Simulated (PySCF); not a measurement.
# Zr, Zr⁺: excitation energies in def2-TZVPPD with ECP28

Each state of zirconium is computed at each level; their differences give the excitation energy. How far do the methods differ?

Program: PySCF 2.14.0. Level of theory: unrestricted determinants in a Gaussian basis, no spin-orbit coupling in the energies. These are calculated values, not measurements, unless marked.

### 1 Starting point

* Element: zirconium (Z = 40)
* Basis: def2-TZVPPD with the def2 core potential (28 electrons) (6s4p3d2f1g, 56 functions)
* Hamiltonian: scalar relativity through the core potential
* State 1: Zr: [Kr] 4d1 5s2 5p1, one real determinant (an excited configuration)
* State 2: Zr⁺: [Kr] 4d2 5p1, one real determinant (an excited configuration)
* State 3: Zr⁺: [Kr] 4d1 5s1 5p1, one real determinant (an excited configuration)
* Needed too, but not shown: Zr [Kr] 4d2 5s2 (3F), Zr⁺ [Kr] 4d2 5s1 (4F)
* Methods: UHF, LDA, PBE, PBE0, r2SCAN, LC-wPBE, wB97M-V, revPBE, M06-2X, MP2
* Core shells frozen in the correlated runs: valence: 4s2 4p6; valence and next inner shell: nothing (for Zr)

The outer shells:

Zr [Kr] 4d1 5s2 5p1
```
[Kr] core
4d [↑ ][  ][  ][  ][  ]
5s [↑↓]
5p [↑ ][  ][  ]
```

Zr+ [Kr] 4d2 5p1
```
[Kr] core
4d [↑ ][↑ ][  ][  ][  ]
5p [↑ ][  ][  ]
```

Zr+ [Kr] 4d1 5s1 5p1
```
[Kr] core
4d [↑ ][  ][  ][  ][  ]
5s [↑ ]
5p [↑ ][  ][  ]
```

One driver process ran all states and methods and kept the integrals in memory. Each run is shown as a PySCF script that sums up its settings (the driver passes frozen orbitals as a list and adds second-order terms of double hybrids); the logs are those of the runs themselves. The driver starts from symmetry-adapted Hartree-Fock orbitals, holds the occupation by maximum overlap and uses a logarithmic radial grid for functionals, so a plain start would take other cycles.

The integrals over 56 functions and the set-up took 0.28 s of CPU time.

(Continued in part 2 of 4.)
